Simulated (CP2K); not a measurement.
# GeH2Cl (SMILES [Cl][GeH2]) at GFN2-xTB

Aim: the vertical ionisation energy of GeH2Cl at GFN2-xTB, from 2 runs. 

Program for the calculation: CP2K 2026.2.

7 further runs of the same task are left out: 5 that didn't finish, 2 set aside as unsound or not needed. Runs told in other sessions of the task aren't counted.

### 1 The structure to begin with

The species is GeH2Cl (4 atoms), meant as a doublet with charge 0. SMILES: `[Cl][GeH2]`. The shape is that of a PBE0-D4/def2-TZVP optimisation.

Bond lengths: Cl1–Ge2 2.156 Å, Ge2–H3 1.546 Å, Ge2–H4 1.546 Å. Angles: Cl1–Ge2–H3 106.8°, Cl1–Ge2–H4 106.8°, H3–Ge2–H4 112.3°.

### 2 The energy at GFN2-xTB

molecule.xyz reads:

```xyz
4

Cl    -1.562900     0.305200     0.993500
Ge     0.106700    -0.451100    -0.141600
H      0.072700     0.259600    -1.514200
H      1.383400    -0.113700     0.662300
```

molecule.inp reads:

```
&global
  project_name molecule
  run_type ENERGY
  print_level MEDIUM
&end global
&force_eval
  method QS
  &dft
    charge 0
    multiplicity 2
    uks T
    ! Quickstep
    &qs
      method XTB
      eps_default 1.0E-10
      &xtb
        gfn_type TBLITE
        &tblite
          method GFN2
        &end tblite
        check_atomic_charges F
      &end xtb
    &end qs
    ! isolated system
    &poisson
      periodic NONE
      poisson_solver ANALYTIC
    &end poisson
    ! self-consistent field
    &scf
      scf_guess ATOMIC
      eps_scf 1.0E-07
      max_scf 150
      added_mos 4
      &diagonalization
        algorithm STANDARD
      &end diagonalization
      &mixing
        method DIRECT_P_MIXING
        alpha 0.4
      &end mixing
      &smear ON
        method FERMI_DIRAC
        electronic_temperature [K] 300
        fixed_magnetic_moment 1.0
      &end smear
    &end scf
    ! extra output
    &print
      &moments
        periodic F
        reference COM
        max_moment 1
      &end moments
      &mo ON
        energies T
        occupation_numbers T
        ndigits 6
        &each
          qs_scf 0
        &end each
        add_last NUMERIC
      &end mo
      &hirshfeld OFF
      &end hirshfeld
    &end print
  &end dft
  ! atoms, cell and kinds
  &subsys
    &cell
      abc [angstrom] 14.9 12.8 14.5
      periodic NONE
    &end cell
    &topology
      coord_file_name molecule.xyz
      coord_file_format XYZ
      &center_coordinates
      &end center_coordinates
    &end topology
  &end subsys
&end force_eval
```

Launch:

```sh
OMP_NUM_THREADS=1 cp2k.psmp molecule.inp > molecule.out
```

The log of the run:

```text
CP2K| version string:                                       CP2K version 2026.2
[...]
 GLOBAL| Method name                                                        CP2K
[...]
 GLOBAL| Run type                                                         ENERGY
[...]
                             - Atoms:                                          4
[...]
                             - Spherical basis functions:                     20
[...]
 Number of electrons:                                                          7
[...]
  *** SCF run converged in    15 steps ***
[...]
  Fermi energy:                                                -0.28698602727032
[...]
 TB_DIPOLE| Moment [Debye]          1.28920907      -0.65260492      -0.88809186
 TB_DIPOLE| Derivative [a.u.]       0.00000000       0.00000000       0.00000000
[...]
 ENERGY| Total FORCE_EVAL ( QS ) energy [hartree]             -7.499682577862355
[...]
```

It took 0.91 s on 1 thread of Intel Xeon 6975P-C (Granite Rapids), shared host; peak memory 0.19 GiB.

### 3 The singlet cation, same level

molecule.xyz is that of step 2.

gas.inp reads:

```
&global
  project gas
  run_type ENERGY
  print_level MEDIUM
&end global

&force_eval
  method Quickstep
  &dft
    charge 1
    ! Quickstep
    &qs
      method XTB
      eps_default 1.0E-10
      &xtb
        gfn_type TBLITE
        &tblite
          method GFN2
        &end tblite
        check_atomic_charges F
      &end xtb
    &end qs
    ! isolated system
    &poisson
      periodic NONE
      poisson_solver ANALYTIC
    &end poisson
    ! self-consistent field
    &scf
      scf_guess ATOMIC
      eps_scf 1.0E-07
      max_scf 150
      added_mos 4
      &diagonalization
        algorithm STANDARD
      &end diagonalization
      &mixing
        method DIRECT_P_MIXING
        alpha 0.4
      &end mixing
    &end scf
    ! extra output
    &print
      &moments
        periodic F
        reference COM
        max_moment 1
      &end moments
      &mo ON
        energies T
        occupation_numbers T
        ndigits 6
        &each
          qs_scf 0
        &end each
        add_last NUMERIC
      &end mo
      &hirshfeld OFF
      &end hirshfeld
    &end print
  &end dft
  ! structure
  &subsys
    ! box in angstrom
    &cell
      abc 14.9 12.8 14.5
      periodic NONE
    &end cell
    &topology
      coord_file_name molecule.xyz
      coord_file_format XYZ
      &center_coordinates
      &end center_coordinates
    &end topology
  &end subsys
&end force_eval
```

Launch:

```sh
OMP_NUM_THREADS=1 cp2k.psmp -i gas.inp -o gas.out
```

The log of the run:

```text
CP2K| version string:                                       CP2K version 2026.2
[...]
 GLOBAL| Method name                                                        CP2K
[...]
 GLOBAL| Run type                                                         ENERGY
[...]
                             - Atoms:                                          4
[...]
                             - Spherical basis functions:                     20
[...]
 Number of electrons:                                                         12
[...]
  *** SCF run converged in    26 steps ***
[...]
  Fermi energy:                                                -0.63149869884113
[...]
 TB_DIPOLE| Moment [Debye]          2.13846514       0.65795497      -1.17492986
 TB_DIPOLE| Derivative [a.u.]       0.00000000       0.00000000       0.00000000
[...]
 ENERGY| Total FORCE_EVAL ( QS ) energy [hartree]             -7.024792939763722
[...]
```

It took 0.91 s on 1 thread of Intel Xeon 6975P-C (Granite Rapids), shared host; peak memory 0.19 GiB.

### 4 Summary of results

Level: GFN2-xTB.

| quantity | value |
| --- | --- |
| doublet GeH2Cl: total energy | -7.49968 Eh |
| doublet GeH2Cl: dipole moment (from atomic charges alone) | 1.70 D |
| doublet GeH2Cl: HOMO energy (highest over α and β) | -9.62 eV |
| doublet GeH2Cl: LUMO energy (lowest over α and β) | -9.18 eV |
| doublet GeH2Cl: dispersion energy | -4.44 kJ/mol |
| singlet cation: total energy | -7.02479 Eh |
| singlet cation: HOMO energy | -18.18 eV |
| singlet cation: LUMO energy | -16.27 eV |
| singlet cation: HOMO–LUMO gap | 1.91 eV |
| singlet cation: dispersion energy | -3.18 kJ/mol |
| vertical ionisation energy (to the singlet cation) | 12.922 eV |

**Reading.** The vertical ionisation energy comes to 12.92 eV (1247 kJ/mol). Only the singlet of the ionised species was computed; a triplet could lie lower. xTB total energies overstate such differences by several eV unless an empirical shift is taken off; none is applied here. The dipole (doublet GeH2Cl) comes from point charges on the atoms alone, without atomic dipoles, so it is partial.
